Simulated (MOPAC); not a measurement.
# C3H5ClSi (SMILES C#C[SiH](C)Cl) at PM6

Aim: the vertical ionisation energy of C3H5ClSi at PM6, from 2 runs. 

The calculation is run with MOPAC 23.2.5.

10 further runs of the same task are left out: 1 that didn't finish, 9 set aside as unsound or not needed.

### 1 The molecule

The species is C3H5ClSi (10 atoms), meant as a singlet with charge 0. As SMILES, `C#C[SiH](C)Cl`. The shape was relaxed beforehand at PM6.

Bond lengths: C1–C2 1.291 Å, C2–Si3 1.792 Å, Si3–C4 1.840 Å, Si3–Cl5 2.050 Å, C1–H6 1.028 Å, Si3–H7 1.458 Å, C4–H8 1.103 Å, C4–H9 1.102 Å, C4–H10 1.106 Å. Some angles: C1–C2–Si3 179.3°, C2–Si3–C4 111.7°, C2–Si3–Cl5 108.2°, C4–Si3–Cl5 110.1°, C2–C1–H6 179.9°, C2–Si3–H7 108.6°, C4–Si3–H7 110.9°, Cl5–Si3–H7 107.2°, Si3–C4–H8 111.9°, Si3–C4–H9 113.1°.

### 2 Vibrational wavenumbers at PM6

Contents of calc.mop:

```
FORCE THERMO(200,600,200) PM6 AUX(PRECISION=6) T=10M THREADS=1

C#C[SiH](C)Cl
C 0.040632 1 1.048598 1 2.459189 1
C -0.042807 1 0.815006 1 1.192617 1
Si -0.166173 1 0.512593 1 -0.569493 1
C 0.303472 1 -1.214163 1 -0.998008 1
Cl -2.097940 1 0.879983 1 -1.147686 1
H 0.108058 1 1.236277 1 3.467509 1
H 0.683145 1 1.471073 1 -1.266302 1
H 0.235666 1 -1.401791 1 -2.083264 1
H -0.327118 1 -1.969384 1 -0.501396 1
H 1.348144 1 -1.411046 1 -0.692836 1
```

The run is started by

```console
mopac calc.mop
```

calc.out:

```text
MOPAC v23.2.5
PM6 CALCULATION RESULTS
[...]
           Empirical Formula: C3 H5 Si Cl  =    10 atoms
      MOLECULAR POINT GROUP   :   C1
[...]
 DIPOLE           X         Y         Z       TOTAL
 POINT-CHG.     0.008    -0.730     1.801     1.943
 HYBRID        -0.630    -0.790    -0.689     1.223
 SUM           -0.622    -1.519     1.111     1.983
          GRADIENT NORM =   0.04670
[...]
          ZERO POINT ENERGY      37.780 KCAL/MOL
[...]
 FREQUENCY            97.33         Si 3 -- C  4         +16.3% (288.1%)     16.8%
[...]
 FREQUENCY           112.06         C  4 -- H  9         +33.2% (464.6%)      0.2%
[...]
 FREQUENCY          2668.11         C  4 -- H 10         +71.8% ( 87.1%)     99.6%
[...]
 FREQUENCY          2674.71         C  4 -- H  9         +49.9% ( 72.7%)     97.9%
[...]
 FREQUENCY          2749.57         C  4 -- H  9         +40.5% ( 61.4%)     97.2%
[...]
 FREQUENCY          2847.09         C  1 -- H  6         +93.5% ( 99.1%)    100.0%
[...]
   TEMP. (K)   PARTITION FUNCTION   H.O.F.    ENTHALPY  HEAT CAPACITY ENTROPY
                                   KCAL/MOL   CAL/MOLE    CAL/K/MOL  CAL/K/MOL
 298.00  VIB.     0.5248D+02                  2875.1643    18.8122    17.5186
         ROT.     0.2335D+06                   888.2803     2.9808    27.5443
         INT.     0.1225D+08                  3763.4446    21.7930    45.0628
         TRA.     0.1034D+28                  1480.4672     4.9680    39.8501
         TOT.                       -9.233    5243.9118    26.7611    84.9130
 200.00  VIB.     0.1055D+02                  1303.1741    13.1233    11.1975
         ROT.     0.1284D+06                   596.1613     2.9808    26.3556
[...]
           FORCE CONSTANT IN CARTESIAN COORDINATES (Millidynes/A)
    ATOM   CHEMICAL       X               Y               Z
   NUMBER   SYMBOL  FORCE CONSTANT  FORCE CONSTANT  FORCE CONSTANT
      1       C       18.619460        0.931383        0.936519
      2       C       18.255217        0.740509        0.700398
      3      Si        6.130204        5.206212        4.165051
      4       C        5.659326        5.779944        5.575822
      5      Cl        0.341547        0.692880        1.488906
      6       H        4.373729        0.313083        0.313486
      7       H        0.547132        0.894846        1.861862
      8       H        4.059932        0.436364        0.489593
      9       H        0.750651        1.487482        2.772945
     10       H        0.763710        1.426387        2.743539
[...]
 * JOB ENDED NORMALLY *
[...]
```

It took 0.46 s on 1 thread of Arm Neoverse N1, shared host.

### 3 The doublet cation: a single-point energy at PM6

Contents of run.mop:

```
PM6 UHF 1SCF DOUBLET DISP CHARGE=1 AUX(PRECISION=6) T=10M THREADS=1
PM6 energy

C      0.040632 +1     1.048598 +1     2.459189 +1
C     -0.042807 +1     0.815006 +1     1.192617 +1
Si    -0.166173 +1     0.512593 +1    -0.569493 +1
C      0.303472 +1    -1.214163 +1    -0.998008 +1
Cl    -2.097940 +1     0.879983 +1    -1.147686 +1
H      0.108058 +1     1.236277 +1     3.467509 +1
H      0.683145 +1     1.471073 +1    -1.266302 +1
H      0.235666 +1    -1.401791 +1    -2.083264 +1
H     -0.327118 +1    -1.969384 +1    -0.501396 +1
H      1.348144 +1    -1.411046 +1    -0.692836 +1
```

The run is started by

```console
mopac run.mop
```

run.out:

```text
MOPAC v23.2.5
PM6 CALCULATION RESULTS
[...]
           Empirical Formula: C3 H5 Si Cl  =    10 atoms
      MOLECULAR POINT GROUP   :   C1
[...]
     SCF FIELD WAS ACHIEVED
[...]
     *    WARNING - An energy term is incorrect or missing!
     *    FINAL HEAT OF FORMATION     =    226.52804 KCAL/MOL
     *    SUM OF CONTRIBUTIONS TO HoF =    222.58589 KCAL/MOL
     *                     DIFFERENCE =      3.94215 KCAL/MOL
          TOTAL ENERGY            =       -753.01055 EV
          ELECTRONIC ENERGY       =      -2367.88587 EV
          CORE-CORE REPULSION     =       1614.87531 EV
          COSMO AREA              =        141.96 SQUARE ANGSTROMS
          COSMO VOLUME            =        132.53 CUBIC ANGSTROMS
          IONIZATION POTENTIAL    =         14.952996 EV
          ALPHA SOMO LUMO (EV)    =        -15.304 -5.040
          BETA  SOMO LUMO (EV)    =        -14.953 -9.900
          NO. OF ALPHA ELECTRONS  =         14
          NO. OF BETA  ELECTRONS  =         13
[...]
                             CARTESIAN COORDINATES
   1    C        0.040632000     1.048598000     2.459189000
   2    C       -0.042807000     0.815006000     1.192617000
   3   Si       -0.166173000     0.512593000    -0.569493000
   4    C        0.303472000    -1.214163000    -0.998008000
   5   Cl       -2.097940000     0.879983000    -1.147686000
   6    H        0.108058000     1.236277000     3.467509000
   7    H        0.683145000     1.471073000    -1.266302000
   8    H        0.235666000    -1.401791000    -2.083264000
   9    H       -0.327118000    -1.969384000    -0.501396000
  10    H        1.348144000    -1.411046000    -0.692836000
           Empirical Formula: C3 H5 Si Cl  =    10 atoms
[...]
              NET ATOMIC CHARGES AND DIPOLE CONTRIBUTIONS
  ATOM NO.   TYPE          CHARGE      No. of ELECS.   s-Pop       p-Pop       d-Pop
    1          C           0.106854        3.8931     1.20701     2.68614
    2          C          -0.383436        4.3834     1.22968     3.15376
    3         Si           0.825248        3.1748     1.08318     1.40944     0.68213
    4          C          -0.590165        4.5902     1.11002     3.48014
    5         Cl          -0.021699        7.0217     1.99401     5.02514     0.00255
    6          H           0.201337        0.7987     0.79866
    7          H           0.141316        0.8587     0.85868
    8          H           0.235558        0.7644     0.76444
    9          H           0.246405        0.7536     0.75359
   10          H           0.238581        0.7614     0.76142
 DIPOLE           X         Y         Z       TOTAL
 POINT-CHG.     4.160    -1.276    -0.305     4.362
 HYBRID         0.007    -0.556     0.614     0.828
 SUM            4.167    -1.833     0.309     4.563
[...]
                    (S**2)  =    0.775961
[...]
 * JOB ENDED NORMALLY *
[...]
```

It took 0.06 s on 1 thread of Arm Neoverse N1, shared host.

### 4 Summary of results

At PM6:

```
                                          quantity           value
                     run 2, PM6: heat of formation   -9.2 kcal/mol
            run 2, PM6: lowest harmonic wavenumber         97 cm⁻¹
           run 2, PM6: highest harmonic wavenumber       2847 cm⁻¹
                     run 2, PM6: zero-point energy    158.1 kJ/mol
                      doublet cation: total energy    -27.67263 Eh
        doublet cation: HOMO energy (over α and β)       -14.95 eV
        doublet cation: LUMO energy (over α and β)        -9.90 eV
                 doublet cation: heat of formation  226.5 kcal/mol
                              doublet cation: ⟨S²⟩           0.776
vertical ionisation energy (to the doublet cation)       10.224 eV
```

In words: Removing an electron at fixed nuclei costs 10.22 eV (236 kcal/mol). All 24 modes (run 2, PM6) are real, so the shape is a minimum at this level.
